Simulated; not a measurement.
# Si3Bi: a trial structure relaxed, part 3 of 3

Where does Si3Bi go from the start given, Cu3Pd type (P4/mmm, No. 123)?

DFT PBE, scalar-relativistic, plane waves, PAW. The steps go on from the part before.

## (4) Full relaxation (candidate A)

Contents of input.yaml:

```yaml
crystal:
  lattice:
    - [4.6086743625, 0.0, 0.0]
    - [0.0, 4.6086743625, 0.0]
    - [0.0, 0.0, 3.7568267475]
  atoms:
    - { symbol: Si, position: [0.0, 0.5, 0.5] }
    - { symbol: Si, position: [0.5, 0.0, 0.5] }
    - { symbol: Si, position: [0.5, 0.5, 0.0] }
    - { symbol: Bi, position: [0.0, 0.0, 0.0] }
basis:
  ecutwfc: 420
kpoints:
  mp_grid: { grid: [10, 10, 12] }
hamiltonian:
  xc: pbe
scf:
  occupations: { method: gaussian, width: 0.1 }
output:
  forces: true
  stress: true
  eigenvalues: true
relax:
  adjacent_minimum: "off"
  f_tol: 0.01
  max_steps: 80
  cell: { stress_tol: 0.05 }
```

The run is started by

```sh
> dft run input.yaml --threads 1 --pin off --max-ram 2560MiB --backend cpu --events-out ev --progress --plain --runs-dir out
```

The program printed:

```text
Warning: RAYON_NUM_THREADS=1 ignored (pool sized by the plan → 1); use --threads N
Engine: dft, aarch64-unknown-linux-gnu
Pseudopotentials: kind: paw
Pseudopotential: Si, paw, valence charge 4, recommended cutoff 420 eV (normal), Si.paw
Pseudopotential: Bi, paw, valence charge 15, recommended cutoff 420 eV (normal), Bi.paw
Functional definition: PBE
  parameter kappa = 0.804
  parameter beta = 0.06672455060314922
  exchange = pbe_x(kappa = kappa, mu = beta*pi^2/3)
  correlation = pbe_c(beta = beta)
Crystal: 4 atoms, lattice volume = 79.795 Å³
Basis set: ecut = 420 eV, 1581 PW (Γ), exchange–correlation on 64×64×54 points (8 copies of the dense FFT grid, shifted against one another)
Bands: 18, of which v1, the nominal top of the filled ones, is band 14 counted from 1 (13 counted from 0)
Symmetry: 16 space group operations
Space group: P4/mmm (ITA 123), of the structure as read, at distance tolerance 4.3e-5 Å
k-points: 147 of 1200
Non-local potential: Si, projectors of the file, l = 0: 2, l = 1: 2, l = 2: 2
Non-local potential: Bi, projectors of the file, l = 0: 2, l = 1: 2, l = 2: 2, l = 3: 2
PAW form: soft (Blöchl's): semilocal exchange-correlation on the pseudo side does not see the compensation charge
PAW one-centre angular grid: Si, 110 points (default); XC on 64 Gauss nodes
PAW one-centre angular grid: Bi, 590 points (default); XC on 64 Gauss nodes
Initial density: superposition of atomic densities (neutral atoms: chi_scale 0, normalization atom), corrected by the library's trained network
Initial wavefunctions: pseudopotential atomic-orbital guess
Functional: x = pbe(κ = 0.804, μ = 0.2195149727645171), c = pbe(β = 0.06672455060314922)
SCF iter   1: F=—  HF=-14301.002708 eV  |F-HF|=—  |Δ(HF+E_count)|=         —  Δρ=1.51e-3  dr2=1.73e-3  ethr=1.77e-3  ⟨swp⟩=6.2  Hψ=14430  notcnv=0
preconditioner: auto → Kerker (q_TF=auto, 2.277 Å⁻¹)  [metal: Δε(μ)=0.009 eV  Ē_g=7.436 eV  σ=0.100 eV  W_gap=0.05  n_scr=18 (ndim 8)  ℏωp=17.1 eV  f_vac=0.000  D(μ)=1.99/eV (n_scr^D=10)]
SCF iter   2: F=—  HF=-14301.001917 eV  |F-HF|=—  |Δ(HF+E_count)|=   7.91e-4  Δρ=8.52e-4  dr2=6.29e-4  ethr=6.40e-6  ⟨swp⟩=2.1  Hψ=5375  notcnv=0
SCF iter   3: F=—  HF=-14301.001968 eV  |F-HF|=—  |Δ(HF+E_count)|=   5.02e-5  Δρ=2.51e-4  dr2=4.56e-5  ethr=2.33e-6  ⟨swp⟩=2.4  Hψ=3712  notcnv=0
SCF iter   4: F=—  HF=-14301.001965 eV  |F-HF|=—  |Δ(HF+E_count)|=   2.35e-6  Δρ=8.69e-5  dr2=3.74e-6  ethr=1.69e-7  ⟨swp⟩=2.7  Hψ=4536  notcnv=0
iter 5 did not close the SCF: its close was put off for the readings that it lacked (scf_convergence_deferred on its scf_iter line)
SCF iter   5: F=-14301.001964 eV  HF=-14301.001964 eV  |F-HF|=1.98e-8  |Δ(HF+E_count)|=   1.06e-6  Δρ=1.26e-5  dr2=9.14e-8  ethr=1.39e-8  ⟨swp⟩=2.2  Hψ=4214  notcnv=0
SCF iter   6: F=-14301.001964 eV  HF=-14301.001964 eV  |F-HF|=6.95e-9  |Δ(HF+E_count)|=   4.43e-8  Δρ=4.53e-6  dr2=9.81e-9  ethr=3.38e-10  ⟨swp⟩=4.9  Hψ=12769  notcnv=0
SCF 1 converged in 6 iterations: F = -14301.001964 eV  dr2 = 9.81e-9
relax step   1: F+E_penalty+E_count = -14301.00196418 eV  Δ(F+E_penalty+E_count) = +0.000e0 eV  max|allowed force component| = 6.409e-31 eV/Å  Δτ_max = 0.0000 Å  P = +0.557 GPa  Ω = 79.795 Å³  (6 SCF iters, dr2 threshold 1.00e-7 eV, accepted)
Crystal: 4 atoms, lattice volume = 80.831 Å³
Basis set: ecut = 420 eV, 1597 PW (Γ), exchange–correlation on 64×64×54 points (8 copies of the dense FFT grid, shifted against one another)
Initial density: handed on by an earlier stage of this run
Initial wavefunctions: those handed on with the density
iter 1 solved again at ethr=7.61e-7 eV; its pass at ethr=3.10e-3 eV (dr2=2.06e-4 eV) is discarded
SCF iter   1: F=—  HF=-14301.003317 eV  |F-HF|=—  |Δ(HF+E_count)|=         —  Δρ=3.55e-4  dr2=2.45e-4  ethr=7.61e-7  ⟨swp⟩=2.5  Hψ=19380  notcnv=0
preconditioner: auto → Kerker (q_TF=auto, 2.273 Å⁻¹)  [metal: Δε(μ)=0.012 eV  Ē_g=7.383 eV  σ=0.100 eV  W_gap=0.06  n_scr=18 (ndim 8)  ℏωp=17.0 eV  f_vac=0.000  D(μ)=1.86/eV (n_scr^D=10)]
SCF iter   2: F=—  HF=-14301.003290 eV  |F-HF|=—  |Δ(HF+E_count)|=   2.65e-5  Δρ=2.18e-4  dr2=8.27e-5  ethr=7.61e-7  ⟨swp⟩=1.2  Hψ=2730  notcnv=0
SCF iter   3: F=—  HF=-14301.003269 eV  |F-HF|=—  |Δ(HF+E_count)|=   2.10e-5  Δρ=4.29e-5  dr2=2.48e-6  ethr=3.06e-7  ⟨swp⟩=2.2  Hψ=3375  notcnv=0
SCF iter   4: F=-14301.003268 eV  HF=-14301.003268 eV  |F-HF|=3.85e-8  |Δ(HF+E_count)|=   6.79e-7  Δρ=1.06e-5  dr2=1.14e-7  ethr=1.48e-9  ⟨swp⟩=7.0  Hψ=14007  notcnv=0
SCF 2 converged in 4 iterations: F = -14301.003268 eV  dr2 = 1.14e-7
relax step   2: F+E_penalty+E_count = -14301.00326842 eV  Δ(F+E_penalty+E_count) = -1.304e-3 eV  max|allowed force component| = 9.861e-31 eV/Å  Δτ_max = 0.0000 Å  P = -0.296 GPa  Ω = 80.831 Å³  energy of the carried Pulay correction = -1.880e-4 eV  (4 SCF iters, dr2 threshold 4.00e-7 eV, accepted)
Crystal: 4 atoms, lattice volume = 80.594 Å³
iter 1 solved again at ethr=1.18e-7 eV; its pass at ethr=3.10e-3 eV (dr2=3.19e-5 eV) is discarded
SCF iter   1: F=—  HF=-14301.003985 eV  |F-HF|=—  |Δ(HF+E_count)|=         —  Δρ=1.29e-4  dr2=2.66e-5  ethr=1.18e-7  ⟨swp⟩=3.0  Hψ=18921  notcnv=0
preconditioner: auto → Kerker (q_TF=auto, 2.274 Å⁻¹)  [metal: Δε(μ)=0.025 eV  Ē_g=7.398 eV  σ=0.100 eV  W_gap=0.14  n_scr=18 (ndim 8)  ℏωp=17.1 eV  f_vac=0.000  D(μ)=1.75/eV (n_scr^D=10)]
SCF iter   2: F=—  HF=-14301.003998 eV  |F-HF|=—  |Δ(HF+E_count)|=   1.26e-5  Δρ=7.97e-5  dr2=9.28e-6  ethr=9.85e-8  ⟨swp⟩=1.1  Hψ=2656  notcnv=0
SCF iter   3: F=-14301.003996 eV  HF=-14301.003996 eV  |F-HF|=2.22e-8  |Δ(HF+E_count)|=   1.62e-6  Δρ=1.14e-5  dr2=1.20e-7  ethr=1.48e-9  ⟨swp⟩=5.2  Hψ=13627  notcnv=0
SCF 3 converged in 3 iterations: F = -14301.003996 eV  dr2 = 1.20e-7
relax step   3: F+E_penalty+E_count = -14301.00399640 eV  Δ(F+E_penalty+E_count) = -7.280e-4 eV  max|allowed force component| = 5.916e-31 eV/Å  Δτ_max = 0.0000 Å  P = -0.080 GPa  Ω = 80.594 Å³  energy of the carried Pulay correction = -1.423e-4 eV  (3 SCF iters, dr2 threshold 4.00e-7 eV, accepted)
Crystal: 4 atoms, lattice volume = 80.519 Å³
iter 1 solved again at ethr=1.37e-7 eV; its pass at ethr=3.10e-3 eV (dr2=3.70e-5 eV) is discarded
SCF iter   1: F=—  HF=-14301.004158 eV  |F-HF|=—  |Δ(HF+E_count)|=         —  Δρ=1.40e-4  dr2=2.00e-5  ethr=1.37e-7  ⟨swp⟩=3.2  Hψ=18994  notcnv=0
preconditioner: auto → Kerker (q_TF=auto, 2.274 Å⁻¹)  [metal: Δε(μ)=0.007 eV  Ē_g=7.402 eV  σ=0.100 eV  W_gap=0.04  n_scr=18 (ndim 8)  ℏωp=17.1 eV  f_vac=0.000  D(μ)=1.66/eV (n_scr^D=10)]
SCF iter   2: F=—  HF=-14301.004172 eV  |F-HF|=—  |Δ(HF+E_count)|=   1.43e-5  Δρ=8.92e-5  dr2=7.53e-6  ethr=7.40e-8  ⟨swp⟩=1.0  Hψ=2649  notcnv=0
SCF iter   3: F=—  HF=-14301.004172 eV  |F-HF|=—  |Δ(HF+E_count)|=   1.84e-7  Δρ=1.14e-5  dr2=1.33e-7  ethr=2.79e-8  ⟨swp⟩=2.3  Hψ=3559  notcnv=0
SCF iter   4: F=-14301.004172 eV  HF=-14301.004172 eV  |F-HF|=1.31e-9  |Δ(HF+E_count)|=   6.58e-9  Δρ=2.23e-6  dr2=5.35e-9  ethr=1.90e-10  ⟨swp⟩=5.6  Hψ=10847  notcnv=0
SCF 4 converged in 4 iterations: F = -14301.004172 eV  dr2 = 5.35e-9
relax step   4: F+E_penalty+E_count = -14301.00417215 eV  Δ(F+E_penalty+E_count) = -1.758e-4 eV  max|allowed force component| = 2.120e-30 eV/Å  Δτ_max = 0.0000 Å  P = +0.006 GPa  Ω = 80.519 Å³  energy of the carried Pulay correction = -1.256e-4 eV  (4 SCF iters, dr2 threshold 5.13e-8 eV, accepted)
Initial wavefunctions: pseudopotential atomic-orbital guess (no wavefunctions were taken with the density)
iter 1 solved again at ethr=1.57e-7 eV; its pass at ethr=3.10e-3 eV (dr2=4.24e-5 eV) is discarded
SCF iter   1: F=—  HF=-14301.004289 eV  |F-HF|=—  |Δ(HF+E_count)|=         —  Δρ=5.77e-5  dr2=7.85e-8  ethr=1.57e-7  ⟨swp⟩=3.3  Hψ=22727  notcnv=0
preconditioner: auto → Kerker (q_TF=auto, 2.274 Å⁻¹)  [metal: Δε(μ)=0.008 eV  Ē_g=7.402 eV  σ=0.100 eV  W_gap=0.04  n_scr=18 (ndim 8)  ℏωp=17.1 eV  f_vac=0.000  D(μ)=1.66/eV (n_scr^D=10)]
SCF iter   2: F=—  HF=-14301.004303 eV  |F-HF|=—  |Δ(HF+E_count)|=   1.41e-5  Δρ=2.92e-5  dr2=2.23e-8  ethr=2.91e-10  ⟨swp⟩=2.1  Hψ=4488  notcnv=0
SCF iter   3: F=—  HF=-14301.004305 eV  |F-HF|=—  |Δ(HF+E_count)|=   2.58e-6  Δρ=8.21e-7  dr2=2.88e-10  ethr=8.25e-11  ⟨swp⟩=2.4  Hψ=4673  notcnv=0
SCF iter   4: F=—  HF=-14301.004305 eV  |F-HF|=—  |Δ(HF+E_count)|=  4.77e-10  Δρ=3.08e-7  dr2=6.45e-11  ethr=1.00e-12  ⟨swp⟩=6.4  Hψ=12511  notcnv=0
SCF iter   5: F=-14301.004305 eV  HF=-14301.004305 eV  |F-HF|=1.82e-12  |Δ(HF+E_count)|=  7.09e-11  Δρ=5.51e-8  dr2=3.02e-12  ethr=1.00e-12  ⟨swp⟩=4.4  Hψ=8911  notcnv=0
SCF 5 converged in 5 iterations: F = -14301.004305 eV  dr2 = 3.02e-12
relax step   5: F+E_penalty+E_count = -14301.00430537 eV  Δ(F+E_penalty+E_count) = -1.332e-4 eV  max|allowed force component| = 3.008e-30 eV/Å  Δτ_max = 0.0000 Å  P = +0.007 GPa  Ω = 80.519 Å³  stress off target by 2.22e-2 GPa  SCF on the basis re-selected at this cell (its energy is not comparable with the rows above)  (5 SCF iters)
basis re-selected at this cell: Δ(F+E_penalty+E_count) = -1.332e-4 eV, ΔP = +0.000 GPa vs the last step (what re-selecting the basis moved, of the pressure what is left beyond the Pulay correction that the steps carried, after the strain that the cell walked since its last selection, with what the two solves' SCF thresholds leave and, on support functions, any second-order correction that the steps lacked; it is no measure of the basis error at this ecutwfc). This SCF's stress stands 2.22e-2 GPa from its target on what of the cell is left free (relax.cell.stress_tol is 5.00e-2 GPa) and its largest allowed force component is 3.01e-30 eV/Å (relax.f_tol is 1.00e-2 eV/Å): within both
SCF converged after 5 iterations
Free energy (F): -14301.004305 eV
Harris-Foulkes:  -14301.004305 eV  (|F-HF|=1.82e-12)
Internal energy: -14300.995981 eV  (E = F + TS)
E sigma→0 (E₀):  -14301.000143 eV
Entropy (-TS):   -0.008324 eV (-2.081 meV/atom)
Fermi energy:    10.144822 eV
--- Per-component energies (eV) ---
  E_band       = -48.399946
  E_kinetic    = 416.225850
  E_local      = -1697.992851  (includes V_loc(G=0)·N_el)
  E_nonlocal   = 638.686277
  E_hartree    = 584.612657
  E_xc         = -316.145090
  E_vxc        = -283.318052  (∫ρ·V_xc dr)
  E_paw        = -12198.982633  (= ΣΔE_a)
  E_vpaw       = -291.226078  (= ΣTr[D̂ρ^β])
  E_aug_tail   = -0.000392  (compensation charges beyond the density's cutoff)
  E_ewald      = -1727.399799
  E_smearing   = -0.008324  (= −TS)
  E_closure    = 0.000000  (closes the sum)
  Σ components = -14301.004305   (vs F -14301.004305, Δ=0.00e0)
--- Forces (eV/Å), atoms counted from 1 ---
  atom   1  Si     0.00000000     0.00000000     0.00000000
  atom   2  Si    -0.00000000     0.00000000     0.00000000
  atom   3  Si     0.00000000     0.00000000     0.00000000
  atom   4  Bi    -0.00000000     0.00000000     0.00000000
  max |Σ_I F_I| component: 5.92e-31 eV/Å
--- Stress (GPa, compression-positive) ---
        0.020844       0.000000       0.000000
        0.000000       0.020844       0.000000
        0.000000       0.000000      -0.022157
  P = ⅓ Tr σ = 0.0065 GPa (0.065 kbar)
--- Band table (eV; the first three rows and the last of 147) ---
  k-point 0: bands = ["-12.9886", "-12.9852", "-12.9587", "-12.9570", "-12.9570", "-3.5711", "2.5854", "4.2207", "4.8946", "4.8946", "6.8296", "7.1390", "10.3505", "10.3505", "12.2892", "12.9529", "13.5560", "14.0222"]
  k-point 1: bands = ["-12.9849", "-12.9840", "-12.9587", "-12.9587", "-12.9585", "-3.5036", "2.5995", "4.2690", "4.9701", "4.9701", "5.6194", "8.3830", "10.4207", "10.4207", "11.9032", "12.3651", "13.2304", "13.2304"]
  k-point 2: bands = ["-12.9840", "-12.9713", "-12.9635", "-12.9635", "-12.9581", "-3.3028", "2.5709", "4.4098", "4.4560", "5.1954", "5.1954", "9.6821", "10.6296", "10.6296", "11.0734", "11.2397", "11.9623", "11.9623"]
  k-point 146: bands = ["-12.9896", "-12.9896", "-12.9637", "-12.9631", "-12.9129", "-0.7145", "3.1602", "3.1602", "3.2153", "3.9406", "4.2820", "4.2820", "4.9940", "13.8502", "14.5875", "14.8460", "14.8460", "16.5437"]
--- Relaxed structure (4 steps of the walk, 4 accepted, 1 SCFs on fresh bases) ---
  F+E_penalty+E_count = -14301.00430537 eV   max|allowed force component| = 3.008e-30 eV/Å   (the final SCF, on the basis selected at the relaxed cell)
  cell:  # Å, volume = 80.5187 Å³
    - [4.598102521492774, 0.0, 0.0]
    - [0.0, 4.598102521492774, 0.0]
    - [0.0, 0.0, 3.808374211414413]
  atoms:
    - { symbol: Si, position: [7.060096043129997e-36, 0.5, 0.49999999999999994] }
    - { symbol: Si, position: [0.5, 3.0607352788135823e-38, 0.49999999999999994] }
    - { symbol: Si, position: [0.5, 0.5, 0.0] }
    - { symbol: Bi, position: [-3.3872137085536985e-36, -3.774906843870086e-37, 0.0] }
```

Wall time 50 s (1 thread of Arm Neoverse V2, shared host); peak memory 0.47 GiB.

Relaxation path:

| step | energy from step 1 (eV/cell) | largest force component (eV/Å) | pressure (GPa) | volume (Å³) |
| --- | --- | --- | --- | --- |
| 1 | 0.0000 | 0.0000 | 0.56 | 79.79 |
| 2 | -0.0013 | 0.0000 | -0.30 | 80.83 |
| 3 | -0.0020 | 0.0000 | -0.08 | 80.59 |
| 4 | -0.0022 | 0.0000 | 0.01 | 80.52 |
| 5 | -0.0023 | 0.0000 | 0.01 | 80.52 |

Step 1 is the start. Step 5 repeats the geometry before it on a plane-wave basis chosen anew for that cell, so its energy need not be comparable with the rows above.

|  | before | after | change |
| --- | --- | --- | --- |
| a (Å) | 4.609 | 4.598 | -0.2 % |
| b (Å) | 4.609 | 4.598 | -0.2 % |
| c (Å) | 3.757 | 3.808 | +1.4 % |
| volume (Å³/atom) | 19.95 | 20.13 | +0.9 % |
| shortest distance (Å) | 2.973 | 2.985 | +0.4 % |
| space group (0.01 Å) | P4/mmm | P4/mmm | same |

The run keeps the 16 symmetry operations of the start, so it could not have lowered the symmetry.

## (5) Results

This closing draws on all 3 parts.

Formation energies count from the elements, computed with the same settings in runs not shown here.

Rows marked E are candidates relaxed earlier by the same steps.

| candidate | start | space group at the end | atoms | volume (Å³/atom) | energy above the lowest (meV/atom) | gap on the mesh (eV) | formation energy (eV/atom) |
| --- | --- | --- | --- | --- | --- | --- | --- |
| E1 | RuBr3 type (P6_3/mcm, No. 193) | P6/mmm | 4 | 21.75 | 0.0 | 0.00 | +0.590 |
| A | Cu3Pd type (P4/mmm, No. 123) | P4/mmm | 4 | 20.13 | 154.8 | 0.00 | +0.744 |

**Reading.** The lowest is E1, in P6/mmm; A follows 155 meV/atom higher. Other structures, not tried here, may lie lower. The lowest formation energy here, +0.59 eV/atom, is positive, so the elements lie lower than the structures tried; another structure of the compound can lie lower. The runs treat Bi without spin-orbit coupling.
